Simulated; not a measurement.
# ZrTi9Ni10Sn10: levels at named points, part 2 of 3

Aim: the gap, band edges and levels at named points of ZrTi9Ni10Sn10.

DFT PBEsol, scalar-relativistic, plane waves, PAW. The steps go on from the part before.

## (3) Full relaxation

The input, input.yaml:

```yaml
crystal:
  lattice:
    - [-2.96374692, 5.92749384, -2.96374692]
    - [2.96374692, 5.92749384, 2.96374692]
    - [5.92749384, 2.96374692, -8.89124076]
  atoms:
    - { symbol: Zr, position: [0.6, 0.0, 0.8] }
    - { symbol: Ti, position: [0.2, 0.0, 0.6] }
    - { symbol: Ti, position: [0.1, 0.5, 0.8] }
    - { symbol: Ti, position: [0.8, 0.0, 0.4] }
    - { symbol: Ti, position: [0.7, 0.5, 0.6] }
    - { symbol: Ti, position: [0.4, 0.0, 0.2] }
    - { symbol: Ti, position: [0.3, 0.5, 0.4] }
    - { symbol: Ti, position: [0.0, 0.0, 0.0] }
    - { symbol: Ti, position: [0.9, 0.5, 0.2] }
    - { symbol: Ti, position: [0.5, 0.5, 0.0] }
    - { symbol: Ni, position: [0.475, 0.375, 0.8] }
    - { symbol: Ni, position: [0.075, 0.375, 0.6] }
    - { symbol: Ni, position: [0.975, 0.875, 0.8] }
    - { symbol: Ni, position: [0.675, 0.375, 0.4] }
    - { symbol: Ni, position: [0.575, 0.875, 0.6] }
    - { symbol: Ni, position: [0.275, 0.375, 0.2] }
    - { symbol: Ni, position: [0.175, 0.875, 0.4] }
    - { symbol: Ni, position: [0.875, 0.375, 0.0] }
    - { symbol: Ni, position: [0.775, 0.875, 0.2] }
    - { symbol: Ni, position: [0.375, 0.875, 0.0] }
    - { symbol: Sn, position: [0.35, 0.75, 0.8] }
    - { symbol: Sn, position: [0.95, 0.75, 0.6] }
    - { symbol: Sn, position: [0.85, 0.25, 0.8] }
    - { symbol: Sn, position: [0.55, 0.75, 0.4] }
    - { symbol: Sn, position: [0.45, 0.25, 0.6] }
    - { symbol: Sn, position: [0.15, 0.75, 0.2] }
    - { symbol: Sn, position: [0.05, 0.25, 0.4] }
    - { symbol: Sn, position: [0.75, 0.75, 0.0] }
    - { symbol: Sn, position: [0.65, 0.25, 0.2] }
    - { symbol: Sn, position: [0.25, 0.25, 0.0] }
basis:
  ecutwfc: 420
kpoints:
  mp_grid: { grid: [6, 6, 6] }
hamiltonian:
  xc: pbesol
scf:
  occupations: { method: gaussian, width: 0.02 }
output:
  forces: true
  stress: true
  eigenvalues: true
relax:
  adjacent_minimum: "off"
  f_tol: 0.005
  max_steps: 80
  cell: { stress_tol: 0.05 }
```

Launch:

```
$ dft run input.yaml --threads 8 --pin off --max-ram 22528MiB --backend cpu --events-out ev --progress --plain --runs-dir out
```

Log:

```text
Warning: RAYON_NUM_THREADS=8 ignored (pool sized by the plan → 8); use --threads N
Engine: dft, x86_64-unknown-linux-gnu
Pseudopotentials: kind: paw
Pseudopotential: Zr, paw, valence charge 12, recommended cutoff 420 eV (normal), Zr.paw
Pseudopotential: Ti, paw, valence charge 12, recommended cutoff 420 eV (normal), Ti.paw
Pseudopotential: Ni, paw, valence charge 18, recommended cutoff 420 eV (normal), Ni.paw
Pseudopotential: Sn, paw, valence charge 14, recommended cutoff 420 eV (normal), Sn.paw
Functional definition: PBEsol
  exchange = pbesol_x
  correlation = pbesol_c
Crystal: 30 atoms, lattice volume = 520.659 Å³
Basis set: ecut = 420 eV, 10149 PW (Γ), exchange–correlation on 100×100×150 points (8 copies of the dense FFT grid, shifted against one another)
Bands: 264, of which v1, the nominal top of the filled ones, is band 220 counted from 1 (219 counted from 0)
Symmetry: 2 space group operations
Space group: Cm (ITA 8), of the structure as read, at distance tolerance 8.0e-5 Å
k-points: 68 of 216 (time reversal used)
Non-local potential: Zr, projectors of the file, l = 0: 3, l = 1: 2, l = 2: 2, l = 3: 2
Non-local potential: Ti, projectors of the file, l = 0: 3, l = 1: 2, l = 2: 3, l = 3: 1
Non-local potential: Ni, projectors of the file, l = 0: 3, l = 1: 2, l = 2: 3, l = 3: 1
Non-local potential: Sn, projectors of the file, l = 0: 2, l = 1: 2, l = 2: 2, l = 3: 2
PAW form: soft (Blöchl's): semilocal exchange-correlation on the pseudo side does not see the compensation charge
PAW frozen core: Zr, regenerated for the run's functional, and the local potential with it (the file was generated under x = pbe(κ = 0.804, μ = 0.2195149727645171), c = pbe(β = 0.06672455060314922))
PAW frozen core: Ti, regenerated for the run's functional, and the local potential with it (the file was generated under x = pbe(κ = 0.804, μ = 0.2195149727645171), c = pbe(β = 0.06672455060314922))
PAW frozen core: Ni, regenerated for the run's functional, and the local potential with it (the file was generated under x = pbe(κ = 0.804, μ = 0.2195149727645171), c = pbe(β = 0.06672455060314922))
PAW frozen core: Sn, regenerated for the run's functional, and the local potential with it (the file was generated under x = pbe(κ = 0.804, μ = 0.2195149727645171), c = pbe(β = 0.06672455060314922))
PAW one-centre angular grid: Zr, 590 points (default); XC on 64 Gauss nodes
PAW one-centre angular grid: Ti, 590 points (default); XC on 64 Gauss nodes
PAW one-centre angular grid: Ni, 590 points (default); XC on 64 Gauss nodes
PAW one-centre angular grid: Sn, 590 points (default); XC on 64 Gauss nodes
Initial density: superposition of atomic densities (neutral atoms: chi_scale 0, normalization atom), corrected by the library's trained network
Initial wavefunctions: pseudopotential atomic-orbital guess
Functional: x = pbesol(κ = 0.804, μ = 0.12345679012345678), c = pbesol(β = 0.046)
SCF iter   1: F=—  HF=-143959.180199 eV  |F-HF|=—  |Δ(HF+E_count)|=         —  Δρ=2.07e-2  dr2=1.49e0  ethr=1.77e-3  ⟨swp⟩=5.4  Hψ=63096  notcnv=0  defer=429
preconditioner: auto → Resta (q_TF=auto, 2.653 Å⁻¹)  ε∞=6.8  [insulator: Δε(μ)=0.512 eV  Ē_g=11.414 eV  σ=0.020 eV  W_gap=1.00  n_scr=164 (ndim 8)  ℏωp=27.5 eV  f_vac=0.008  D(μ)=0.00/eV (n_scr^D=0)  ε∞_Penn≈6.8]
SCF iter   2: F=—  HF=-143958.980749 eV  |F-HF|=—  |Δ(HF+E_count)|=   1.99e-1  Δρ=2.83e-3  dr2=5.02e-2  ethr=3.38e-4  ⟨swp⟩=2.0  Hψ=24875  notcnv=0  defer=2558
SCF iter   3: F=—  HF=-143958.970842 eV  |F-HF|=—  |Δ(HF+E_count)|=   9.91e-3  Δρ=1.17e-3  dr2=9.28e-3  ethr=1.14e-5  ⟨swp⟩=2.0  Hψ=21121  notcnv=0  defer=2558
SCF iter   4: F=—  HF=-143958.968857 eV  |F-HF|=—  |Δ(HF+E_count)|=   1.99e-3  Δρ=1.84e-4  dr2=1.65e-4  ethr=2.11e-6  ⟨swp⟩=2.0  Hψ=22970  notcnv=0  defer=2558
SCF iter   5: F=—  HF=-143958.968915 eV  |F-HF|=—  |Δ(HF+E_count)|=   5.82e-5  Δρ=1.25e-4  dr2=5.44e-5  ethr=3.75e-8  ⟨swp⟩=2.0  Hψ=30223  notcnv=0  defer=2558
SCF iter   6: F=—  HF=-143958.968764 eV  |F-HF|=—  |Δ(HF+E_count)|=   1.51e-4  Δρ=5.84e-5  dr2=1.21e-5  ethr=1.24e-8  ⟨swp⟩=2.0  Hψ=30449  notcnv=0  defer=2558
SCF iter   7: F=—  HF=-143958.968763 eV  |F-HF|=—  |Δ(HF+E_count)|=   1.16e-6  Δρ=1.60e-5  dr2=1.35e-6  ethr=2.76e-9  ⟨swp⟩=2.0  Hψ=20639  notcnv=0  defer=2558
SCF iter   8: F=-143958.968763 eV  HF=-143958.968763 eV  |F-HF|=2.30e-8  |Δ(HF+E_count)|=   2.12e-8  Δρ=3.09e-6  dr2=5.71e-8  ethr=2.27e-11  ⟨swp⟩=9.1  Hψ=98379  notcnv=0
SCF 1 converged in 8 iterations: F = -143958.968763 eV  dr2 = 5.71e-8
relax step   1: F+E_penalty+E_count = -143958.96876322 eV  Δ(F+E_penalty+E_count) = +0.000e0 eV  max|allowed force component| = 4.793e-1 eV/Å  Δτ_max = 0.0000 Å  P = -2.293 GPa  Ω = 520.659 Å³  (8 SCF iters, dr2 threshold 1.00e-7 eV, accepted)
[... 13 lines left out ...]
relax step   2: F+E_penalty+E_count = -143959.09489418 eV  Δ(F+E_penalty+E_count) = -1.261e-1 eV  max|allowed force component| = 3.375e-1 eV/Å  Δτ_max = 0.0635 Å  P = +0.969 GPa  Ω = 507.926 Å³  energy of the carried Pulay correction = +4.185e-3 eV  (6 SCF iters, dr2 threshold 3.00e-6 eV, accepted)
[... 12 lines left out ...]
relax step   3: F+E_penalty+E_count = -143959.13424220 eV  Δ(F+E_penalty+E_count) = -3.935e-2 eV  max|allowed force component| = 8.627e-2 eV/Å  Δτ_max = 0.0259 Å  P = +0.100 GPa  Ω = 511.029 Å³  energy of the carried Pulay correction = +3.155e-3 eV  (6 SCF iters, dr2 threshold 3.00e-6 eV, accepted)
[... 11 lines left out ...]
relax step   4: F+E_penalty+E_count = -143959.13560221 eV  Δ(F+E_penalty+E_count) = -1.360e-3 eV  max|allowed force component| = 1.060e-2 eV/Å  Δτ_max = 0.0076 Å  P = +0.004 GPa  Ω = 511.378 Å³  energy of the carried Pulay correction = +3.040e-3 eV  (6 SCF iters, dr2 threshold 4.65e-7 eV, accepted)
[... 10 lines left out ...]
relax step   5: F+E_penalty+E_count = -143959.13562419 eV  Δ(F+E_penalty+E_count) = -2.198e-5 eV  max|allowed force component| = 1.214e-3 eV/Å  Δτ_max = 0.0014 Å  P = -0.000 GPa  Ω = 511.394 Å³  energy of the carried Pulay correction = +3.035e-3 eV  (6 SCF iters, dr2 threshold 7.03e-9 eV, accepted)
[... 10 lines left out ...]
relax step   6: F+E_penalty+E_count = -143959.13257589 eV  Δ(F+E_penalty+E_count) = +3.048e-3 eV  max|allowed force component| = 1.147e-3 eV/Å  Δτ_max = 0.0000 Å  P = +0.002 GPa  Ω = 511.394 Å³  stress off target by 2.08e-3 GPa  SCF on the basis re-selected at this cell (its energy is not comparable with the rows above)  (6 SCF iters)
basis re-selected at this cell: Δ(F+E_penalty+E_count) = +3.048e-3 eV, ΔP = +0.002 GPa vs the last step (what re-selecting the basis moved, of the pressure what is left beyond the Pulay correction that the steps carried, after the strain that the cell walked since its last selection, with what the two solves' SCF thresholds leave and, on support functions, any second-order correction that the steps lacked; it is no measure of the basis error at this ecutwfc). This SCF's stress stands 2.08e-3 GPa from its target on what of the cell is left free (relax.cell.stress_tol is 5.00e-2 GPa) and its largest allowed force component is 1.15e-3 eV/Å (relax.f_tol is 5.00e-3 eV/Å): within both
SCF converged after 6 iterations
Free energy (F): -143959.132576 eV
Harris-Foulkes:  -143959.132576 eV  (|F-HF|=2.91e-11)
Internal energy: -143959.132576 eV  (E = F + TS)
E sigma→0 (E₀):  -143959.132576 eV
Fermi energy:    14.168764 eV
--- Per-component energies (eV) ---
  E_band       = -5327.433003
  E_kinetic    = 7540.674761
  E_local      = -59671.659488  (includes V_loc(G=0)·N_el)
  E_nonlocal   = 6207.344666
  E_hartree    = 27202.161814
  E_xc         = -5687.689638
  E_vxc        = -3376.361822  (∫ρ·V_xc dr)
  E_paw        = -68724.278834  (= ΣΔE_a)
  E_vpaw       = -10431.761734  (= ΣTr[D̂ρ^β])
  E_aug_tail   = 0.006059  (compensation charges beyond the density's cutoff)
  E_ewald      = -50831.933381
  E_core_change = 6.241465  (= ΣΔE_core)
  E_smearing   = -0.000000  (= −TS)
  E_closure    = 0.000000  (closes the sum)
  Σ components = -143959.132576   (vs F -143959.132576, Δ=0.00e0)
--- Forces (eV/Å), atoms counted from 1 ---
  atom   1  Zr     0.00010287     0.00039613     0.00010287
  atom   2  Ti     0.00028381     0.00014299    -0.00001957
  atom   3  Ti    -0.00010262    -0.00014575    -0.00010262
  atom   4  Ti     0.00003734    -0.00013345    -0.00008552
  atom   5  Ti    -0.00002705     0.00006144    -0.00030976
  atom   6  Ti    -0.00008552    -0.00013345     0.00003734
  atom   7  Ti    -0.00004769    -0.00008480     0.00009211
  atom   8  Ti    -0.00001957     0.00014299     0.00028381
  atom   9  Ti     0.00009211    -0.00008480    -0.00004769
  atom  10  Ti    -0.00030976     0.00006144    -0.00002705
  atom  11  Ni    -0.00004081    -0.00022470    -0.00004081
  atom  12  Ni     0.00003760    -0.00035218     0.00004905
  atom  13  Ni     0.00000089    -0.00007636     0.00000089
  atom  14  Ni    -0.00034700     0.00040381     0.00037046
  atom  15  Ni    -0.00010223     0.00021062     0.00003190
  atom  16  Ni     0.00037046     0.00040381    -0.00034700
  atom  17  Ni    -0.00015528     0.00027264     0.00014097
  atom  18  Ni     0.00004905    -0.00035218     0.00003760
  atom  19  Ni     0.00014097     0.00027264    -0.00015528
  atom  20  Ni     0.00003190     0.00021062    -0.00010223
  atom  21  Sn     0.00001407    -0.00114679     0.00001407
  atom  22  Sn     0.00024782    -0.00003833    -0.00007444
  atom  23  Sn     0.00005139     0.00025823     0.00005139
  atom  24  Sn     0.00013028    -0.00004492    -0.00017740
  atom  25  Sn     0.00019816    -0.00001768    -0.00041173
  atom  26  Sn    -0.00017740    -0.00004492     0.00013028
  atom  27  Sn     0.00009297     0.00004953     0.00001942
  atom  28  Sn    -0.00007444    -0.00003833     0.00024782
  atom  29  Sn     0.00001942     0.00004953     0.00009297
  atom  30  Sn    -0.00041173    -0.00001768     0.00019816
  max |Σ_I F_I| component: 8.62e-8 eV/Å
--- Stress (GPa, compression-positive) ---
        0.001898       0.000086      -0.000179
        0.000086       0.001836       0.000086
       -0.000179       0.000086       0.001898
  P = ⅓ Tr σ = 0.0019 GPa (0.019 kbar)
--- Band table (eV; the first three rows and the last of 68) ---
  k-point 0: bands = ["-88.9654", "-88.9646", "-88.9639", "-88.9639", "-88.9625", "-88.9625", "-88.9587", "-88.9587", "-88.9551", "-88.9551", "-49.5153", "-49.5150", "-49.5134", "-49.5125", "-49.5100", "-49.5093", "-49.5086", "-49.5086", "-49.5079", "-49.5079", "-49.5074", "-49.5074", "-49.5044", "-49.5044", "-49.5041", "-49.5031", "-49.5026", "-49.5026", "-49.5021", "-49.5021", "-49.5014", "-49.5012", "-49.5009", "-49.5009", "-49.4977", "-49.4976", "-49.4965", "-49.4964", "-49.4941", "-49.4941", "-42.7007", "-42.7004", "-42.6986", "-42.6970", "-42.6968", "-42.6848", "-42.6843", "-42.6772", "-42.6767", "-34.4317", "-19.0819", "-19.0807", "-19.0785", "-19.0772", "-19.0751", "-19.0746", "-19.0719", "-19.0711", "-19.0709", "-19.0709", "-19.0676", "-19.0670", "-19.0659", "-19.0653", "-19.0639", "-19.0625", "-19.0623", "-19.0585", "-19.0557", "-19.0551", "-19.0544", "-19.0535", "-19.0521", "-19.0506", "-19.0496", "-19.0493", "-19.0488", "-12.5877", "-12.5873", "-12.5859", "-6.4989", "-6.4953", "-6.4943", "-6.4905", "-6.4888", "-6.4877", "-6.4845", "-6.4830", "-6.4813", "-6.4801", "-6.4794", "-6.4787", "-6.4771", "-6.4762", "-6.4759", "-6.4758", "-6.4751", "-6.4744", "-6.4738", "-6.4723", "-6.4717", "-6.4709", "-6.4705", "-6.4695", "-6.4687", "-6.4661", "-6.4657", "-6.4638", "-6.4632", "-6.4624", "-6.4597", "-6.4589", "-6.4583", "-6.4577", "-6.4559", "-6.4556", "-6.4550", "-6.4545", "-6.4539", "-6.4513", "-6.4493", "-6.4493", "-6.4483", "-6.4482", "-6.4446", "-6.4439", "-6.4418", "-6.4399", "-6.4373", "-6.4370", "4.1204", "5.4087", "5.4189", "6.3338", "6.4304", "6.5001", "6.6405", "6.6859", "6.7116", "6.7519", "8.8489", "9.1744", "9.1815", "9.6520", "9.7653", "9.8868", "9.9173", "10.3211", "10.3483", "10.3624", "10.4138", "10.7200", "10.7464", "10.7634", "10.8435", "10.9565", "10.9856", "11.0191", "11.0494", "11.1326", "11.1468", "11.2288", "11.2524", "11.3307", "11.3326", "11.3337", "11.4147", "11.4149", "11.4984", "11.5157", "11.7469", "11.7471", "11.7476", "11.7538", "11.7600", "11.7934", "11.8314", "11.8471", "11.8669", "11.8723", "11.8834", "11.8856", "11.9147", "11.9242", "11.9411", "11.9925", "11.9970", "12.0012", "12.0083", "12.0101", "12.0165", "12.0564", "12.0595", "12.1049", "12.1217", "12.1636", "12.1806", "12.2729", "12.2742", "12.3092", "12.3188", "12.6374", "12.6671", "12.9497", "12.9689", "13.0683", "13.1023", "13.1324", "13.1855", "13.2392", "13.2537", "13.3729", "13.4038", "13.5161", "13.5183", "13.6154", "13.6234", "13.9335", "13.9339", "13.9364", "14.7677", "14.7690", "15.2207", "15.2274", "15.2393", "15.2840", "15.3698", "15.3965", "15.4092", "15.4101", "15.4342", "15.4569", "15.4760", "15.4790", "15.4821", "15.4973", "15.5548", "15.5589", "15.6358", "15.6506", "15.6696", "15.6863", "15.7027", "15.7775", "15.8557", "15.9212", "15.9507", "15.9772", "16.0270", "16.0645", "16.1371", "16.1952", "16.3330", "16.4093", "16.4432", "16.5860", "16.7409", "16.9626", "17.0800", "17.3082", "17.4025", "17.6021", "17.6428", "17.7523"]
[... 3 lines left out ...]
--- Relaxed structure (5 steps of the walk, 5 accepted, 1 SCFs on fresh bases) ---
  F+E_penalty+E_count = -143959.13257589 eV   max|allowed force component| = 1.147e-3 eV/Å   (the final SCF, on the basis selected at the relaxed cell)
  cell:  # Å, volume = 511.3936 Å³
    - [-2.9464620870036384, 5.892869808619047, -2.9464620870036384]
    - [2.9464282761329263, 5.892835997748336, 2.9464282761329263]
    - [5.890048741556536, 2.946434904309524, -8.836510828560174]
  atoms:
    - { symbol: Zr, position: [0.6005575480260221, 0.0004921372284145686, 0.8000000000000002] }
    - { symbol: Ti, position: [0.20073505290622684, -0.00043910259823481956, 0.5997513560936939] }
    - { symbol: Ti, position: [0.10089078682341379, 0.5009397235018029, 0.8] }
    - { symbol: Ti, position: [0.7992931983087584, -0.0003077360219372327, 0.39997483126198513] }
    - { symbol: Ti, position: [0.6997848229902857, 0.5006220867950844, 0.5995710443906337] }
    - { symbol: Ti, position: [0.3992680295707434, -0.0003077360219372882, 0.20002516873801496] }
    - { symbol: Ti, position: [0.30064522233553015, 0.4994490235411607, 0.3984147085959829] }
    - { symbol: Ti, position: [0.00048640899992059757, -0.0004391025982346121, 0.00024864390630609815] }
    - { symbol: Ti, position: [0.8990599309315132, 0.4994490235411609, 0.20158529140401718] }
    - { symbol: Ti, position: [0.49935586738091925, 0.5006220867950842, 0.0004289556093663784] }
    - { symbol: Ni, position: [0.47359601880124913, 0.38009980781950925, 0.8] }
    - { symbol: Ni, position: [0.07530660944077094, 0.3748009132137467, 0.599004035801568] }
    - { symbol: Ni, position: [0.980116953670868, 0.8735704707717972, 0.8] }
    - { symbol: Ni, position: [0.6756893578705463, 0.3747988396578136, 0.3990494349075096] }
    - { symbol: Ni, position: [0.5754005728014657, 0.8733616544390012, 0.5959477688489125] }
    - { symbol: Ni, position: [0.27473879277805574, 0.37479883965781335, 0.20095056509249043] }
    - { symbol: Ni, position: [0.17518798206862646, 0.8752873271817417, 0.39932252936848656] }
    - { symbol: Ni, position: [0.8743106452423391, 0.37480091321374676, 0.0009959641984320644] }
    - { symbol: Ni, position: [0.7745105114371127, 0.8752873271817416, 0.2006774706315136] }
    - { symbol: Ni, position: [0.37134834165037856, 0.8733616544390014, 0.004052231151087354] }
    - { symbol: Sn, position: [0.3491539631340411, 0.7490405221234296, 0.8] }
    - { symbol: Sn, position: [0.9548261745661926, 0.7468769432319959, 0.5971290463490322] }
    - { symbol: Sn, position: [0.8535933310934642, 0.25370934293529357, 0.8000000000000002] }
    - { symbol: Sn, position: [0.5491341731320152, 0.7490218123358411, 0.39858519150360744] }
    - { symbol: Sn, position: [0.44831260745885043, 0.2534003252151532, 0.5971778726059758] }
    - { symbol: Sn, position: [0.14771936463562274, 0.7490218123358412, 0.2014148084963926] }
    - { symbol: Sn, position: [0.049673515073133584, 0.24920191081850918, 0.40018500081874964] }
    - { symbol: Sn, position: [0.7519552209152247, 0.7468769432319962, 0.002870953650967887] }
    - { symbol: Sn, position: [0.6498585158918834, 0.2492019108185094, 0.19981499918125034] }
    - { symbol: Sn, position: [0.24549048006482613, 0.2534003252151532, 0.002822127394024238] }
```

Run time: 32 min. Hardware: 8 threads of Intel Xeon at 2.50GHz (Skylake/Cascade Lake), shared host; peak memory 9.7 GiB.

The steps of the relaxation:

```
step  E - E(step 1) (eV/cell)  largest force component (eV/Å)  pressure (GPa)  volume (Å³)
   1                   0.0000                          0.4793           -2.29       520.66
   2                  -0.1261                          0.3375            0.97       507.93
   3                  -0.1655                          0.0863            0.10       511.03
   4                  -0.1668                          0.0106            0.00       511.38
   5                  -0.1669                          0.0012            0.00       511.39
   6                  -0.1638                          0.0011            0.00       511.39
```

Step 1 is the start. Step 6 repeats the geometry before it on a plane-wave basis chosen anew for that cell, so its energy need not be comparable with the rows above.

|  | before | after | change |
| --- | --- | --- | --- |
| a (Å) | 7.260 | 7.217 | -0.6 % |
| b (Å) | 7.260 | 7.217 | -0.6 % |
| c (Å) | 11.089 | 11.021 | -0.6 % |
| volume (Å³/atom) | 17.36 | 17.05 | -1.8 % |
| shortest distance (Å) | 2.567 | 2.510 | -2.2 % |
| space group (0.01 Å) | Cm | Cm | same |

Forces and stress were held to the start's 2 operations: a distortion of lower symmetry was not tested.

[end of part 2 of 3]
